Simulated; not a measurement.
# ThB (rocksalt): from the first guess to the electronic structure

Task: find the zero-pressure cell of ThB (rocksalt) and describe its electrons. The cell was built by placing the elements on the sites of a structure type; the runs don't test whether it is the stable form.

Program: an electronic-structure code. Level of theory: DFT PBE, scalar-relativistic, plane waves, PAW. These are calculated values, not measurements.

3 further runs of the same task are left out: 1 that didn't finish, 2 set aside as unsound or not needed.

**1. The starting structure**

It takes space group Fm-3m (No. 225, cubic). The conventional cell has a = 5.730 Å, b = 5.730 Å, c = 5.730 Å, α = 90.00°, β = 90.00°, γ = 90.00°. Th (site symmetry m-3m) is surrounded by 6 B at 2.87 Å. B (site symmetry m-3m) has 6 Th at 2.87 Å as nearest neighbours.

As a file:

```
Th B
1.0
     0.00000    2.86514    2.86514
     2.86514    0.00000    2.86514
     2.86514    2.86514    0.00000
Th B
1 1
Direct
  0.50000 0.50000 0.50000
  0.00000 0.00000 0.00000
```

**2. The first run (PBE, 6×6×6 mesh)**

The input, input.yaml:

```yaml
crystal:
  lattice:
    - [0.0, 2.8651395027, 2.8651395027]
    - [2.8651395027, 0.0, 2.8651395027]
    - [2.8651395027, 2.8651395027, 0.0]
  atoms:
    - { symbol: Th, position: [0.5, 0.5, 0.5] }
    - { symbol: B, position: [0.0, 0.0, 0.0] }
basis:
  ecutwfc: 420
  ecutrho_ratio: 4
kpoints:
  mp_grid: { grid: [6, 6, 6] }
hamiltonian:
  xc: pbe
scf:
  occupations: { method: gaussian, width: 0.05 }
output:
  forces: true
  stress: true
  eigenvalues: true
```

The run is started by

```
dft run input.yaml --threads 2 --pin off --max-ram 3072MiB --backend cpu --events-out ev --progress --plain --runs-dir out
```

Output, cut to the lines that bear on the results:

```text
Warning: RAYON_NUM_THREADS=2 ignored (pool sized by the plan → 2); use --threads N
[...]
Pseudopotentials: kind: paw
Pseudopotential: Th, paw, valence charge 12, recommended cutoff 420 eV (normal), Th.paw
Pseudopotential: B, paw, valence charge 3, recommended cutoff 420 eV (normal), B.paw
Functional definition: PBE
[...]
Crystal: 2 atoms, lattice volume = 47.040 Å³
Basis set: ecut = 420 eV, 941 PW (Γ), exchange–correlation on 60×60×60 points (8 copies of the dense FFT grid, shifted against one another)
Bands: 12, of which v1, the nominal top of the filled ones, is band 8 counted from 1 (7 counted from 0)
Symmetry: 48 space group operations
Space group: Fm-3m (ITA 225), of the structure as read, at distance tolerance 3.6e-5 Å
k-points: 16 of 216
[...]
SCF iter   1: F=—  HF=-13389.226898 eV  |F-HF|=—  |Δ(HF+E_count)|=         —  Δρ=4.13e-3  dr2=9.92e-3  ethr=1.77e-3  ⟨swp⟩=4.0  Hψ=919  notcnv=0
[...]
SCF iter   6: F=-13389.224912 eV  HF=-13389.224912 eV  |F-HF|=6.23e-9  |Δ(HF+E_count)|=   7.71e-8  Δρ=4.22e-6  dr2=1.11e-8  ethr=6.67e-10  ⟨swp⟩=6.4  Hψ=924  notcnv=0
[...]
SCF converged after 6 iterations
Free energy (F): -13389.224912 eV
[...]
E sigma→0 (E₀):  -13389.221377 eV
Entropy (-TS):   -0.007071 eV (-3.535 meV/atom)
Fermi energy:    10.978354 eV
[...]
--- Forces (eV/Å), atoms counted from 1 ---
  atom   1  Th     0.00000000    -0.00000000    -0.00000000
  atom   2  B     -0.00000000    -0.00000000    -0.00000000
[...]
--- Stress (GPa, compression-positive) ---
       -8.946698       0.000000       0.000000
        0.000000      -8.946698       0.000000
       -0.000000      -0.000000      -8.946698
  P = ⅓ Tr σ = -8.9467 GPa (-89.467 kbar)
--- Band table (eV; the first three rows and the last of 16) ---
  k-point 0: bands = ["-27.9996", "-5.4555", "-5.4555", "-5.4555", "4.0895", "11.5471", "11.5471", "11.5471", "12.7471", "12.7471", "12.7471", "12.8763"]
[...]
```

Wall time 0.54 s (2 threads of Intel Xeon Platinum 8375C at 2.90GHz (Ice Lake), shared host); peak memory 0.36 GiB.

In short: volume 23.520 Å³/atom, pressure -8.95 GPa, a metal on this mesh.

**3. Volume 22.344 Å³/atom (PBE, 6×6×6 mesh)**

Edit input.yaml of step 2 so:

```diff
@@ -2,5 +2,5 @@
   lattice:
-    - [0.0, 2.8651395027, 2.8651395027]
-    - [2.8651395027, 0.0, 2.8651395027]
-    - [2.8651395027, 2.8651395027, 0.0]
+    - [0.0, 2.816568433, 2.816568433]
+    - [2.816568433, 0.0, 2.816568433]
+    - [2.816568433, 2.816568433, 0.0]
   atoms:
```

The run is started by

```
dft run input.yaml --threads 2 --pin off --max-ram 3072MiB --backend cpu --events-out ev --progress --plain --runs-dir out
```

Output, cut to the lines that bear on the results:

```text
Warning: RAYON_NUM_THREADS=2 ignored (pool sized by the plan → 2); use --threads N
[...]
Pseudopotentials: kind: paw
Pseudopotential: Th, paw, valence charge 12, recommended cutoff 420 eV (normal), Th.paw
Pseudopotential: B, paw, valence charge 3, recommended cutoff 420 eV (normal), B.paw
Functional definition: PBE
[...]
Crystal: 2 atoms, lattice volume = 44.688 Å³
Basis set: ecut = 420 eV, 893 PW (Γ), exchange–correlation on 54×54×54 points (8 copies of the dense FFT grid, shifted against one another)
Bands: 12, of which v1, the nominal top of the filled ones, is band 8 counted from 1 (7 counted from 0)
Symmetry: 48 space group operations
Space group: Fm-3m (ITA 225), of the structure as read, at distance tolerance 3.5e-5 Å
k-points: 16 of 216
[...]
SCF iter   1: F=—  HF=-13389.336221 eV  |F-HF|=—  |Δ(HF+E_count)|=         —  Δρ=3.14e-3  dr2=3.68e-3  ethr=1.77e-3  ⟨swp⟩=4.0  Hψ=912  notcnv=0
[...]
SCF iter   6: F=-13389.336220 eV  HF=-13389.336220 eV  |F-HF|=1.57e-9  |Δ(HF+E_count)|=   1.06e-8  Δρ=1.74e-6  dr2=2.42e-9  ethr=1.93e-10  ⟨swp⟩=3.8  Hψ=759  notcnv=0
[...]
SCF converged after 6 iterations
Free energy (F): -13389.336220 eV
[...]
E sigma→0 (E₀):  -13389.332655 eV
Entropy (-TS):   -0.007131 eV (-3.565 meV/atom)
Fermi energy:    11.709595 eV
[...]
--- Forces (eV/Å), atoms counted from 1 ---
  atom   1  Th     0.00000000     0.00000000    -0.00000000
  atom   2  B     -0.00000000     0.00000000    -0.00000000
[...]
--- Stress (GPa, compression-positive) ---
       -6.158552       0.000000      -0.000000
        0.000000      -6.158552      -0.000000
       -0.000000      -0.000000      -6.158552
  P = ⅓ Tr σ = -6.1586 GPa (-61.586 kbar)
--- Band table (eV; the first three rows and the last of 16) ---
  k-point 0: bands = ["-27.0750", "-4.5196", "-4.5196", "-4.5196", "4.6846", "12.2544", "12.2544", "12.2544", "13.4832", "13.4832", "13.4832", "13.6579"]
[...]
```

Wall time 0.6 s (2 threads of Intel Xeon Platinum 8375C at 2.90GHz (Ice Lake), shared host); peak memory 0.35 GiB.

In short: volume 22.344 Å³/atom, pressure -6.16 GPa, metallic.

**4. Volume 21.227 Å³/atom (PBE, 6×6×6 mesh)**

Edit input.yaml of step 3 so:

```diff
@@ -2,5 +2,5 @@
   lattice:
-    - [0.0, 2.816568433, 2.816568433]
-    - [2.816568433, 0.0, 2.816568433]
-    - [2.816568433, 2.816568433, 0.0]
+    - [0.0, 2.7688207608, 2.7688207608]
+    - [2.7688207608, 0.0, 2.7688207608]
+    - [2.7688207608, 2.7688207608, 0.0]
   atoms:
```

The run is started by

```
dft run input.yaml --threads 2 --pin off --max-ram 3072MiB --backend cpu --events-out ev --progress --plain --runs-dir out
```

Output, cut to the lines that bear on the results:

```text
Warning: RAYON_NUM_THREADS=2 ignored (pool sized by the plan → 2); use --threads N
[...]
Pseudopotentials: kind: paw
Pseudopotential: Th, paw, valence charge 12, recommended cutoff 420 eV (normal), Th.paw
Pseudopotential: B, paw, valence charge 3, recommended cutoff 420 eV (normal), B.paw
Functional definition: PBE
[...]
Crystal: 2 atoms, lattice volume = 42.454 Å³
Basis set: ecut = 420 eV, 869 PW (Γ), exchange–correlation on 54×54×54 points (8 copies of the dense FFT grid, shifted against one another)
Bands: 12, of which v1, the nominal top of the filled ones, is band 8 counted from 1 (7 counted from 0)
Symmetry: 48 space group operations
Space group: Fm-3m (ITA 225), of the structure as read, at distance tolerance 3.5e-5 Å
k-points: 16 of 216
[...]
SCF iter   1: F=—  HF=-13389.396318 eV  |F-HF|=—  |Δ(HF+E_count)|=         —  Δρ=3.01e-3  dr2=2.84e-3  ethr=1.77e-3  ⟨swp⟩=4.0  Hψ=903  notcnv=0
[...]
SCF iter   6: F=-13389.396848 eV  HF=-13389.396848 eV  |F-HF|=1.09e-9  |Δ(HF+E_count)|=   2.17e-8  Δρ=1.58e-6  dr2=1.27e-9  ethr=2.03e-10  ⟨swp⟩=4.5  Hψ=815  notcnv=0
[...]
SCF converged after 6 iterations
Free energy (F): -13389.396848 eV
[...]
E sigma→0 (E₀):  -13389.394653 eV
Entropy (-TS):   -0.004389 eV (-2.194 meV/atom)
Fermi energy:    12.450587 eV
[...]
--- Forces (eV/Å), atoms counted from 1 ---
  atom   1  Th     0.00000000    -0.00000000     0.00000000
  atom   2  B     -0.00000000     0.00000000    -0.00000000
[...]
--- Stress (GPa, compression-positive) ---
       -2.376241      -0.000000       0.000000
       -0.000000      -2.376241      -0.000000
        0.000000       0.000000      -2.376241
  P = ⅓ Tr σ = -2.3762 GPa (-23.762 kbar)
--- Band table (eV; the first three rows and the last of 16) ---
  k-point 0: bands = ["-26.1441", "-3.5651", "-3.5651", "-3.5651", "5.3116", "12.9732", "12.9732", "12.9732", "14.2436", "14.2436", "14.2436", "14.4442"]
[...]
```

Run time: 0.5 s. Hardware: 2 threads of Intel Xeon Platinum 8375C at 2.90GHz (Ice Lake), shared host; peak memory 0.37 GiB.

In short: volume 21.227 Å³/atom, pressure -2.38 GPa, a metal on this mesh.

**5. Volume 20.660 Å³/atom (PBE, 6×6×6 mesh)**

Edit input.yaml of step 4 so:

```diff
@@ -2,5 +2,5 @@
   lattice:
-    - [0.0, 2.7688207608, 2.7688207608]
-    - [2.7688207608, 0.0, 2.7688207608]
-    - [2.7688207608, 2.7688207608, 0.0]
+    - [0.0, 2.7439584331, 2.7439584331]
+    - [2.7439584331, 0.0, 2.7439584331]
+    - [2.7439584331, 2.7439584331, 0.0]
   atoms:
```

The run is started by

```
dft run input.yaml --threads 2 --pin off --max-ram 3072MiB --backend cpu --events-out ev --progress --plain --runs-dir out
```

Output, cut to the lines that bear on the results:

```text
Warning: RAYON_NUM_THREADS=2 ignored (pool sized by the plan → 2); use --threads N
[...]
Pseudopotentials: kind: paw
Pseudopotential: Th, paw, valence charge 12, recommended cutoff 420 eV (normal), Th.paw
Pseudopotential: B, paw, valence charge 3, recommended cutoff 420 eV (normal), B.paw
Functional definition: PBE
[...]
Crystal: 2 atoms, lattice volume = 41.320 Å³
Basis set: ecut = 420 eV, 869 PW (Γ), exchange–correlation on 54×54×54 points (8 copies of the dense FFT grid, shifted against one another)
Bands: 12, of which v1, the nominal top of the filled ones, is band 8 counted from 1 (7 counted from 0)
Symmetry: 48 space group operations
Space group: Fm-3m (ITA 225), of the structure as read, at distance tolerance 3.5e-5 Å
k-points: 16 of 216
[...]
SCF iter   1: F=—  HF=-13389.404613 eV  |F-HF|=—  |Δ(HF+E_count)|=         —  Δρ=3.05e-3  dr2=2.96e-3  ethr=1.77e-3  ⟨swp⟩=4.0  Hψ=910  notcnv=0
[...]
SCF iter   6: F=-13389.405164 eV  HF=-13389.405164 eV  |F-HF|=6.97e-10  |Δ(HF+E_count)|=   2.08e-8  Δρ=1.47e-6  dr2=8.76e-10  ethr=2.18e-10  ⟨swp⟩=4.2  Hψ=780  notcnv=0
[...]
SCF converged after 6 iterations
Free energy (F): -13389.405164 eV
[...]
E sigma→0 (E₀):  -13389.403644 eV
Entropy (-TS):   -0.003040 eV (-1.520 meV/atom)
Fermi energy:    12.888479 eV
[...]
--- Forces (eV/Å), atoms counted from 1 ---
  atom   1  Th     0.00000000    -0.00000000     0.00000000
  atom   2  B     -0.00000000    -0.00000000     0.00000000
[...]
--- Stress (GPa, compression-positive) ---
        0.182032       0.000000       0.000000
        0.000000       0.182032       0.000000
        0.000000       0.000000       0.182032
  P = ⅓ Tr σ = 0.1820 GPa (1.820 kbar)
--- Band table (eV; the first three rows and the last of 16) ---
  k-point 0: bands = ["-25.6497", "-3.0528", "-3.0528", "-3.0528", "5.6561", "13.3575", "13.3575", "13.3575", "14.6554", "14.6554", "14.6554", "14.8623"]
[...]
```

Run time: 0.5 s. Hardware: 2 threads of Intel Xeon Platinum 8375C at 2.90GHz (Ice Lake), shared host; peak memory 0.36 GiB.

Read off: volume 20.660 Å³/atom, pressure 0.18 GPa, no gap.

**6. The same volume on a finer mesh**

Edit input.yaml of step 5 so:

```diff
@@ -12,3 +12,3 @@
 kpoints:
-  mp_grid: { grid: [6, 6, 6] }
+  mp_grid: { grid: [10, 10, 10] }
 hamiltonian:
```

The run is started by

```
dft run input.yaml --threads 2 --pin off --max-ram 3072MiB --backend cpu --events-out ev --progress --plain --runs-dir out
```

Output, cut to the lines that bear on the results:

```text
Warning: RAYON_NUM_THREADS=2 ignored (pool sized by the plan → 2); use --threads N
[...]
Pseudopotentials: kind: paw
Pseudopotential: Th, paw, valence charge 12, recommended cutoff 420 eV (normal), Th.paw
Pseudopotential: B, paw, valence charge 3, recommended cutoff 420 eV (normal), B.paw
Functional definition: PBE
[...]
Crystal: 2 atoms, lattice volume = 41.320 Å³
Basis set: ecut = 420 eV, 869 PW (Γ), exchange–correlation on 54×54×54 points (8 copies of the dense FFT grid, shifted against one another)
Bands: 12, of which v1, the nominal top of the filled ones, is band 8 counted from 1 (7 counted from 0)
Symmetry: 48 space group operations
Space group: Fm-3m (ITA 225), of the structure as read, at distance tolerance 3.5e-5 Å
k-points: 47 of 1000
[...]
SCF iter   1: F=—  HF=-13389.408697 eV  |F-HF|=—  |Δ(HF+E_count)|=         —  Δρ=3.29e-3  dr2=3.79e-3  ethr=1.77e-3  ⟨swp⟩=4.0  Hψ=2679  notcnv=0
[...]
SCF iter   6: F=-13389.408625 eV  HF=-13389.408625 eV  |F-HF|=3.13e-10  |Δ(HF+E_count)|=   5.28e-9  Δρ=1.26e-6  dr2=6.53e-10  ethr=7.32e-11  ⟨swp⟩=3.1  Hψ=2083  notcnv=0
[...]
SCF converged after 6 iterations
Free energy (F): -13389.408625 eV
[...]
E sigma→0 (E₀):  -13389.406477 eV
Entropy (-TS):   -0.004297 eV (-2.148 meV/atom)
Fermi energy:    12.869353 eV
[...]
--- Forces (eV/Å), atoms counted from 1 ---
  atom   1  Th     0.00000000    -0.00000000    -0.00000000
  atom   2  B     -0.00000000     0.00000000    -0.00000000
[...]
--- Stress (GPa, compression-positive) ---
        0.625702       0.000000       0.000000
       -0.000000       0.625702      -0.000000
        0.000000      -0.000000       0.625702
  P = ⅓ Tr σ = 0.6257 GPa (6.257 kbar)
--- Band table (eV; the first three rows and the last of 47) ---
  k-point 0: bands = ["-25.6640", "-3.0624", "-3.0624", "-3.0624", "5.6351", "13.3334", "13.3334", "13.3334", "14.6548", "14.6548", "14.6548", "14.8571"]
[...]
```

Run time: 0.75 s. Hardware: 2 threads of Intel Xeon Platinum 8375C at 2.90GHz (Ice Lake), shared host; peak memory 0.39 GiB.

This gives: volume 20.660 Å³/atom, pressure 0.63 GPa, metallic.

**7. Volume 20.746 Å³/atom**

Edit input.yaml of step 6 so:

```diff
@@ -2,5 +2,5 @@
   lattice:
-    - [0.0, 2.7439584331, 2.7439584331]
-    - [2.7439584331, 0.0, 2.7439584331]
-    - [2.7439584331, 2.7439584331, 0.0]
+    - [0.0, 2.7477684771, 2.7477684771]
+    - [2.7477684771, 0.0, 2.7477684771]
+    - [2.7477684771, 2.7477684771, 0.0]
   atoms:
```

The run is started by

```
dft run input.yaml --threads 2 --pin off --max-ram 3072MiB --backend cpu --events-out ev --progress --plain --runs-dir out
```

Output, cut to the lines that bear on the results:

```text
Warning: RAYON_NUM_THREADS=2 ignored (pool sized by the plan → 2); use --threads N
[...]
Pseudopotentials: kind: paw
Pseudopotential: Th, paw, valence charge 12, recommended cutoff 420 eV (normal), Th.paw
Pseudopotential: B, paw, valence charge 3, recommended cutoff 420 eV (normal), B.paw
Functional definition: PBE
[...]
Crystal: 2 atoms, lattice volume = 41.493 Å³
Basis set: ecut = 420 eV, 869 PW (Γ), exchange–correlation on 54×54×54 points (8 copies of the dense FFT grid, shifted against one another)
Bands: 12, of which v1, the nominal top of the filled ones, is band 8 counted from 1 (7 counted from 0)
Symmetry: 48 space group operations
Space group: Fm-3m (ITA 225), of the structure as read, at distance tolerance 3.5e-5 Å
k-points: 47 of 1000
[...]
SCF iter   1: F=—  HF=-13389.409195 eV  |F-HF|=—  |Δ(HF+E_count)|=         —  Δρ=3.31e-3  dr2=3.90e-3  ethr=1.77e-3  ⟨swp⟩=4.0  Hψ=2664  notcnv=0
[...]
SCF iter   6: F=-13389.409076 eV  HF=-13389.409076 eV  |F-HF|=4.09e-10  |Δ(HF+E_count)|=   5.60e-9  Δρ=1.38e-6  dr2=8.41e-10  ethr=8.51e-11  ⟨swp⟩=3.2  Hψ=2092  notcnv=0
[...]
SCF converged after 6 iterations
Free energy (F): -13389.409076 eV
[...]
E sigma→0 (E₀):  -13389.406875 eV
Entropy (-TS):   -0.004401 eV (-2.201 meV/atom)
Fermi energy:    12.801590 eV
[...]
--- Forces (eV/Å), atoms counted from 1 ---
  atom   1  Th     0.00000000    -0.00000000     0.00000000
  atom   2  B     -0.00000000     0.00000000     0.00000000
[...]
--- Stress (GPa, compression-positive) ---
        0.212531       0.000000      -0.000000
        0.000000       0.212531      -0.000000
       -0.000000      -0.000000       0.212531
  P = ⅓ Tr σ = 0.2125 GPa (2.125 kbar)
--- Band table (eV; the first three rows and the last of 47) ---
  k-point 0: bands = ["-25.7410", "-3.1422", "-3.1422", "-3.1422", "5.5813", "13.2737", "13.2737", "13.2737", "14.5909", "14.5909", "14.5909", "14.7921"]
[...]
```

It took 0.81 s on 2 threads of Intel Xeon Platinum 8375C at 2.90GHz (Ice Lake), shared host; peak memory 0.39 GiB.

This gives: volume 20.746 Å³/atom, pressure 0.21 GPa, a metal on this mesh.

**8. Volume 20.791 Å³/atom**

Edit input.yaml of step 7 so:

```diff
@@ -2,5 +2,5 @@
   lattice:
-    - [0.0, 2.7477684771, 2.7477684771]
-    - [2.7477684771, 0.0, 2.7477684771]
-    - [2.7477684771, 2.7477684771, 0.0]
+    - [0.0, 2.7497585779, 2.7497585779]
+    - [2.7497585779, 0.0, 2.7497585779]
+    - [2.7497585779, 2.7497585779, 0.0]
   atoms:
```

The run is started by

```
dft run input.yaml --threads 2 --pin off --max-ram 3072MiB --backend cpu --events-out ev --progress --plain --runs-dir out
```

Output, cut to the lines that bear on the results:

```text
Warning: RAYON_NUM_THREADS=2 ignored (pool sized by the plan → 2); use --threads N
[...]
Pseudopotentials: kind: paw
Pseudopotential: Th, paw, valence charge 12, recommended cutoff 420 eV (normal), Th.paw
Pseudopotential: B, paw, valence charge 3, recommended cutoff 420 eV (normal), B.paw
Functional definition: PBE
[...]
Crystal: 2 atoms, lattice volume = 41.583 Å³
Basis set: ecut = 420 eV, 869 PW (Γ), exchange–correlation on 54×54×54 points (8 copies of the dense FFT grid, shifted against one another)
Bands: 12, of which v1, the nominal top of the filled ones, is band 8 counted from 1 (7 counted from 0)
Symmetry: 48 space group operations
Space group: Fm-3m (ITA 225), of the structure as read, at distance tolerance 3.5e-5 Å
k-points: 47 of 1000
[...]
SCF iter   1: F=—  HF=-13389.409273 eV  |F-HF|=—  |Δ(HF+E_count)|=         —  Δρ=3.33e-3  dr2=3.97e-3  ethr=1.77e-3  ⟨swp⟩=4.0  Hψ=2663  notcnv=0
[...]
SCF iter   6: F=-13389.409141 eV  HF=-13389.409141 eV  |F-HF|=7.31e-10  |Δ(HF+E_count)|=   5.32e-9  Δρ=1.88e-6  dr2=1.61e-9  ethr=1.16e-10  ⟨swp⟩=3.2  Hψ=2155  notcnv=0
[...]
SCF converged after 6 iterations
Free energy (F): -13389.409141 eV
[...]
E sigma→0 (E₀):  -13389.406913 eV
Entropy (-TS):   -0.004456 eV (-2.228 meV/atom)
Fermi energy:    12.766445 eV
[...]
--- Forces (eV/Å), atoms counted from 1 ---
  atom   1  Th     0.00000000    -0.00000000    -0.00000000
  atom   2  B     -0.00000000     0.00000000    -0.00000000
[...]
--- Stress (GPa, compression-positive) ---
        0.001016       0.000000       0.000000
       -0.000000       0.001016      -0.000000
        0.000000      -0.000000       0.001016
  P = ⅓ Tr σ = 0.0010 GPa (0.010 kbar)
--- Band table (eV; the first three rows and the last of 47) ---
  k-point 0: bands = ["-25.7811", "-3.1838", "-3.1838", "-3.1838", "5.5534", "13.2427", "13.2427", "13.2427", "14.5576", "14.5576", "14.5576", "14.7582"]
[...]
```

Run time: 0.76 s. Hardware: 2 threads of Intel Xeon Platinum 8375C at 2.90GHz (Ice Lake), shared host; peak memory 0.39 GiB.

Read off: volume 20.791 Å³/atom, pressure 0.00 GPa, no gap.

**9. The volume search in one table**

```
step  level      mesh  relaxed  volume (Å³/atom)  pressure (GPa)
   2    PBE     6×6×6  nothing            23.520           -8.95
   3    PBE     6×6×6  nothing            22.344           -6.16
   4    PBE     6×6×6  nothing            21.227           -2.38
   5    PBE     6×6×6  nothing            20.660            0.18
   6    PBE  10×10×10  nothing            20.660            0.63
   7    PBE  10×10×10  nothing            20.746            0.21
   8    PBE  10×10×10  nothing            20.791            0.00
```

How the cell compares, before and after:

| cell as typed | before | after | change |
| --- | --- | --- | --- |
| a (Å) | 4.052 | 3.889 | -4.0 % |
| b (Å) | 4.052 | 3.889 | -4.0 % |
| c (Å) | 4.052 | 3.889 | -4.0 % |
| volume (Å³/atom) | 23.520 | 20.791 | -11.6 % |
| shortest distance (Å) | 2.865 | 2.750 | -4.0 % |
| space group | Fm-3m | Fm-3m | same |

[end of part 1 of 2]
